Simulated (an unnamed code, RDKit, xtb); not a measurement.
# C6H7B2F: ranking a sample of isomers, part 2 of 2

Which of a sample of isomers of C6H7B2F is the most stable in the gas at 298.15 K, and what are its properties? The sample is small against all isomers, and the most stable one of this formula need not be in it.

xtb, the unnamed code and PySCF; isolated molecules. The steps go on from the part before.

## (7) Vibrations and thermal terms

The lowest few in one piece go on as finalists. In this search the thermal terms come from GFN2-xTB at its own nearest minimum. The first, c349a:

start.xyz

```xyz
16
c349a
C      0.228089     2.641933    -0.623804
C      0.595912     2.053503     0.529242
C      1.579644     0.039249     2.028623
C      2.101439    -1.201340     2.151866
C      1.951282    -1.503619    -0.550462
C      1.429917    -0.261467    -0.658321
B      1.195209     0.624015     0.620665
B      2.321689    -2.057699     0.862892
F      2.834816    -3.283038     0.970888
H      0.334473     2.132584    -1.587570
H     -0.194298     3.652336    -0.662682
H      0.454956     2.634118     1.451080
H      1.422046     0.646993     2.931145
H      2.366178    -1.601271     3.139911
H      2.113379    -2.118393    -1.446097
H      1.174344     0.115018    -1.658134
```

On the command line:

```console
xtb start.xyz --gfn 2 --ohess tight
```

Log, shortened:

```text
* xtb version 6.7.1
[...]
          :  # basis functions                  43          :
[...]
          :  # electrons                        44          :
[...]
          :  Hamiltonian                  GFN2-xTB          :
[...]
          :  net charge                          0          :
          :  unpaired electrons                  0          :
[...]
   *** convergence criteria satisfied after 14 iterations ***
[...]
   *** GEOMETRY OPTIMIZATION CONVERGED AFTER 6 ITERATIONS ***
[...]
   *** convergence criteria satisfied after 3 iterations ***
[...]
         ::                     SUMMARY                     ::
         :::::::::::::::::::::::::::::::::::::::::::::::::::::
         :: total energy             -23.542672887317 Eh    ::
         :: gradient norm              0.000776613333 Eh/a0 ::
         :: HOMO-LUMO gap              1.536713344596 eV    ::
         ::.................................................::
         :: SCC energy               -23.886198743583 Eh    ::
         :: -> isotropic ES            0.053307213299 Eh    ::
         :: -> anisotropic ES          0.005119976917 Eh    ::
         :: -> anisotropic XC          0.011670566755 Eh    ::
         :: -> dispersion             -0.011162571882 Eh    ::
         :: repulsion energy           0.343525856266 Eh    ::
         :: add. restraining           0.000000000000 Eh    ::
         :: total charge              -0.000000000000 e     ::
         :::::::::::::::::::::::::::::::::::::::::::::::::::::
[...]
        22        2.0000           -0.3783718             -10.2960 (HOMO)
        23                         -0.3218986              -8.7593 (LUMO)
[...]
molecular dipole:
                 x           y           z       tot (Debye)
 q only:       -0.353       0.822      -0.158
   full:       -0.346       0.801      -0.170       2.260
molecular quadrupole (traceless):
[...]
          | TOTAL ENERGY              -23.542672887322 Eh   |
          | TOTAL ENTHALPY            -23.417184133945 Eh   |
          | TOTAL FREE ENERGY         -23.462141697138 Eh   |
          | GRADIENT NORM               0.000776528482 Eh/α |
[...]
```

## (8) Zero-point energy and free-energy terms

As xtb prints them, at 298.15 K, with its own treatment of low modes:

```csv
label,SMILES,spin,lowest mode (cm⁻¹),zero-point (kcal/mol),G − E (kcal/mol)
c349a,C=CB1C=CB(F)C=C1,singlet,18i,72.2,50.5
c311a,C=CC1=CBC=CB1F,singlet,34i,71.5,50.5
c311at,[CH2][CH][C]1[CH][BH][CH][CH][B]1[F] ‡,triplet,52,70.1,49.2
```

‡ marks the bonded skeleton alone, with all bonds drawn single: no Lewis structure was assigned that passes a check against the bond lengths.

c349a, c311a keep an imaginary mode, a small one that points to a nearly free motion; the harmonic terms are rough for it.

## (9) Last filter: a higher level

Single points at CCSD(T)/def2-SVP + MP2/def2-TZVPP - MP2/def2-SVP on the refined geometries decide the order.

c349a, CCSD(T)/def2-SVP:

input.yaml

```yaml
crystal:
  periodic: [false, false, false]
  atoms:
    - {symbol: C, position_ang: [0.228089, 2.641933, -0.623804]}
    - {symbol: C, position_ang: [0.595912, 2.053503, 0.529242]}
    - {symbol: C, position_ang: [1.579644, 0.039249, 2.028623]}
    - {symbol: C, position_ang: [2.101439, -1.201340, 2.151866]}
    - {symbol: C, position_ang: [1.951282, -1.503619, -0.550462]}
    - {symbol: C, position_ang: [1.429917, -0.261467, -0.658321]}
    - {symbol: B, position_ang: [1.195209, 0.624015, 0.620665]}
    - {symbol: B, position_ang: [2.321689, -2.057699, 0.862892]}
    - {symbol: F, position_ang: [2.834816, -3.283038, 0.970888]}
    - {symbol: H, position_ang: [0.334473, 2.132584, -1.587570]}
    - {symbol: H, position_ang: [-0.194298, 3.652336, -0.662682]}
    - {symbol: H, position_ang: [0.454956, 2.634118, 1.451080]}
    - {symbol: H, position_ang: [1.422046, 0.646993, 2.931145]}
    - {symbol: H, position_ang: [2.366178, -1.601271, 3.139911]}
    - {symbol: H, position_ang: [2.113379, -2.118393, -1.446097]}
    - {symbol: H, position_ang: [1.174344, 0.115018, -1.658134]}
basis:
  gaussian:
    orbitals: def2-SVP
correlation:
  method: ccsd_t
  frozen_orbitals: {B: 1, H: 0, F: 1, C: 1}
```

On the command line:

```console
dft run input.yaml --threads 4 --pin off --max-ram 7830MiB --events-out events.jsonl --progress --plain --runs-dir runs
```

Log, shortened:

```text
Warning: RAYON_NUM_THREADS=4 ignored (pool sized by the plan → 4); use --threads N
Functional definition: HF
  name "HF"
[...]
1649 factors; integrals over basis functions are off by at most 1.4e-3 eV
[...]
mean field -10336.10000512 eV, -379.8446691281 hartree, gradient 2.4e-6 eV, S^2 0.000000; 0 other end points of the search recorded, 0 dependent functions left out; unrestricted orbitals would lower it
9 core orbitals not correlated: weight in the atoms' cores, before any rotation towards them, 1.000 or more for the frozen orbitals, at most 0.000 for the correlated occupied ones
reference -10336.10000512 eV, -379.8446691281 hartree; 22, 22 occupied and 130, 130 virtual orbitals, 1649 factors
second order -30.03000530 eV of doubles, -0.00000000 eV of singles
cycle   1  -30.89846913 eV  change   -8.7e-1 eV  update   1.3e-1
[...]
cycle  10  -31.93225990 eV  change   -1.1e-5 eV  update   2.5e-5
perturbative correction -1.20756970 eV, -0.0443773681 hartree
Total energy: -10369.23983473 eV, -381.0625354030 hartree
```

Run time: 65 s. Hardware: 4 threads of Arm Neoverse V1, shared host; peak memory 1.8 GiB.

## (10) c349a at MP2/def2-TZVPP

Edit input.yaml of step 9 so:

```diff
@@ -21,5 +21,6 @@
   gaussian:
-    orbitals: def2-SVP
+    orbitals: def2-TZVPP
+total_charge: 0
 correlation:
-  method: ccsd_t
+  method: mp2
   frozen_orbitals: {B: 1, H: 0, F: 1, C: 1}
```

On the command line:

```console
dft run input.yaml --threads 4 --pin off --max-ram 7830MiB --events-out events.jsonl --progress --plain --runs-dir runs
```

Log:

```text
Warning: RAYON_NUM_THREADS=4 ignored (pool sized by the plan → 4); use --threads N
[... 2 set-up lines as earlier in the session ...]
  exchange = exact_x
  correlation = 0
2291 factors; integrals over basis functions are off by at most 1.2e-3 eV
mean field evaluation 1: about -10341.7069 eV, gradient 4.6e1 eV
mean field evaluation 2: about -10342.0678 eV, gradient 4.6e1 eV
mean field evaluation 4: about -10347.7123 eV, gradient 5.3e0 eV
mean field evaluation 8: about -10347.7963 eV, gradient 2.4e-1 eV
mean field -10347.79654484 eV, -380.2745090344 hartree, gradient 1.6e-6 eV, S^2 0.000000; 0 other end points of the search recorded, 0 dependent functions left out; unrestricted orbitals would lower it
mean field evaluation 16: about -10347.7512 eV, gradient 1.9e0 eV
9 core orbitals not correlated: weight in the atoms' cores, before any rotation towards them, 1.000 or more for the frozen orbitals, at most 0.000 for the correlated occupied ones
reference -10347.79654484 eV, -380.2745090344 hartree; 22, 22 occupied and 346, 346 virtual orbitals, 2291 factors
second order -37.09779850 eV of doubles, -0.00000000 eV of singles
Total energy: -10384.89434334 eV, -381.6378279836 hartree
```

Run time: 15 s. Hardware: 4 threads of Arm Neoverse V1, shared host; peak memory 1.5 GiB.

## (11) c311a at CCSD(T)/def2-SVP

input.yaml

```yaml
crystal:
  periodic: [false, false, false]
  atoms:
    - {symbol: C, position_ang: [-1.615962, 1.877946, -1.409761]}
    - {symbol: C, position_ang: [-0.441614, 2.272371, -0.889458]}
    - {symbol: C, position_ang: [0.467324, 1.482266, -0.064672]}
    - {symbol: C, position_ang: [1.631134, 2.036578, 0.387112]}
    - {symbol: C, position_ang: [2.346758, -0.228813, 1.676183]}
    - {symbol: C, position_ang: [1.208666, -0.820399, 1.253166]}
    - {symbol: B, position_ang: [2.645607, 1.255468, 1.266859]}
    - {symbol: B, position_ang: [0.202481, -0.019572, 0.363808]}
    - {symbol: F, position_ang: [-0.904504, -0.647944, -0.030369]}
    - {symbol: H, position_ang: [-2.015926, 0.875213, -1.252487]}
    - {symbol: H, position_ang: [-2.210206, 2.566837, -2.015315]}
    - {symbol: H, position_ang: [-0.105228, 3.297874, -1.091973]}
    - {symbol: H, position_ang: [1.839809, 3.078201, 0.104803]}
    - {symbol: H, position_ang: [3.665465, 1.794109, 1.635679]}
    - {symbol: H, position_ang: [3.049908, -0.794601, 2.300866]}
    - {symbol: H, position_ang: [0.979294, -1.859492, 1.525935]}
basis:
  gaussian: {orbitals: def2-SVP}
correlation: {method: ccsd_t, frozen_orbitals: {B: 1, H: 0, F: 1, C: 1}}
```

On the command line:

```console
dft run input.yaml --threads 4 --pin off --max-ram 7830MiB --events-out events.jsonl --progress --plain --runs-dir runs
```

Log, shortened:

```text
Warning: RAYON_NUM_THREADS=4 ignored (pool sized by the plan → 4); use --threads N
[... 2 set-up lines as earlier in the session ...]
[...]
1651 factors; integrals over basis functions are off by at most 1.2e-3 eV
[...]
mean field -10335.73599679 eV, -379.8312920687 hartree, gradient 2.4e-6 eV, S^2 0.000000; 0 other end points of the search recorded, 0 dependent functions left out; unrestricted orbitals would lower it
9 core orbitals not correlated: weight in the atoms' cores, before any rotation towards them, 1.000 or more for the frozen orbitals, at most 0.000 for the correlated occupied ones
reference -10335.73599679 eV, -379.8312920687 hartree; 22, 22 occupied and 130, 130 virtual orbitals, 1651 factors
second order -30.08839778 eV of doubles, -0.00000000 eV of singles
cycle   1  -30.90832875 eV  change   -8.2e-1 eV  update   1.4e-1
[...]
cycle  10  -31.96415901 eV  change    1.1e-5 eV  update   3.1e-5
perturbative correction -1.22861129 eV, -0.0451506321 hartree
Total energy: -10368.92876709 eV, -381.0511038782 hartree
```

Run time: 63 s. Hardware: 4 threads of Arm Neoverse V1, shared host; peak memory 1.8 GiB.

For c349a, c311a the log finds that unrestricted Hartree-Fock orbitals lie lower, a sign to watch the closed-shell reference there.

## (12) Free energies and the winner

Energies in kcal/mol from c349a; G adds the thermal terms to the CCSD(T)/def2-SVP + MP2/def2-TZVPP - MP2/def2-SVP energy. The columns left of the relaxed level are at the tight-binding geometries.

```csv
label,SMILES,spin,r2SCAN-D4/def2-SVP,PBE0-D3(BJ)/def2-SVP,HF/def2-SVP,MP2/def2-SVP,CCSD(T)/def2-SVP + MP2/def2-TZVPP - MP2/def2-SVP,G,share at equilibrium,T1
c349a,C=CB1C=CB(F)C=C1,singlet,0.0,0.0,0.0,0.0,0.0,0.0,100.0 %,0.013
c311a,C=CC1=CBC=CB1F,singlet,7.1,6.9,8.4,7.0,7.7,7.7,< 0.1 %,0.013
c311at,[CH2][CH][C]1[CH][BH][CH][CH][B]1[F] ‡,triplet,46.5,40.6,30.1,62.3,52.8,51.4,< 0.1 %,0.031
```

‡ marks the bonded skeleton alone, with all bonds drawn single: no Lewis structure was assigned that passes a check against the bond lengths.

Lowest found: c349a, `C=CB1C=CB(F)C=C1`, a singlet. Bond lengths: C1–C2 1.346 Å, C3–C4 1.351 Å, C5–C6 1.351 Å, C2–B7 1.553 Å, C3–B7 1.572 Å, C6–B7 1.573 Å, C4–B8 1.563 Å, C5–B8 1.563 Å, B8–F9 1.333 Å, C1–H10 1.095 Å, C1–H11 1.096 Å, C2–H12 1.099 Å, C3–H13 1.099 Å, C4–H14 1.098 Å, C5–H15 1.098 Å, C6–H16 1.098 Å. Some angles: C1–C2–B7 124.0°, C3–C4–B8 118.8°, C4–C3–B7 121.2°, C5–C6–B7 120.7°, C6–C5–B8 119.3°, C2–B7–C3 119.3°, C2–B7–C6 121.9°, C3–B7–C6 118.8°, C4–B8–C5 121.2°, C4–B8–F9 119.4°.

```xyz
16

C     0.2281    2.6419   -0.6238
C     0.5959    2.0535    0.5292
C     1.5796    0.0392    2.0286
C     2.1014   -1.2013    2.1519
C     1.9513   -1.5036   -0.5505
C     1.4299   -0.2615   -0.6583
B     1.1952    0.6240    0.6207
B     2.3217   -2.0577    0.8629
F     2.8348   -3.2830    0.9709
H     0.3345    2.1326   -1.5876
H    -0.1943    3.6523   -0.6627
H     0.4550    2.6341    1.4511
H     1.4220    0.6470    2.9311
H     2.3662   -1.6013    3.1399
H     2.1134   -2.1184   -1.4461
H     1.1743    0.1150   -1.6581
```

## (13) What came out

The summary covers parts 1 to 2.

| quantity | value |
| --- | --- |
| lowest structure found | C=CB1C=CB(F)C=C1, singlet |
| next finalist | C=CC1=CBC=CB1F, singlet, 7.7 kcal/mol higher in G |
| share at equilibrium, among the finalists | 100.0 % |
| funnel | 11 starts, 11 minima at GFN2-xTB, 7 screening runs, 3 relaxed, 3 ranked |

In words: The lowest structure found is `C=CB1C=CB(F)C=C1`. The margin of 7.7 kcal/mol over the next finalist is beyond the usual error of the last level; it says nothing of structures that weren't ranked. r2SCAN-D4/def2-SVP, PBE0-D3(BJ)/def2-SVP, HF/def2-SVP and MP2/def2-SVP already put its bonding pattern lowest among the structures in one piece. 2 minima inside the window were never screened. Lowest found is not proven lowest: the search is finite, and each finalist counts with one conformer. Only 7 drawn patterns were tried, so whole families of isomers are missing, and the result ranks this sample alone. The lowest isomer need not be the one that is made and kept in a bottle, which depends on barriers.
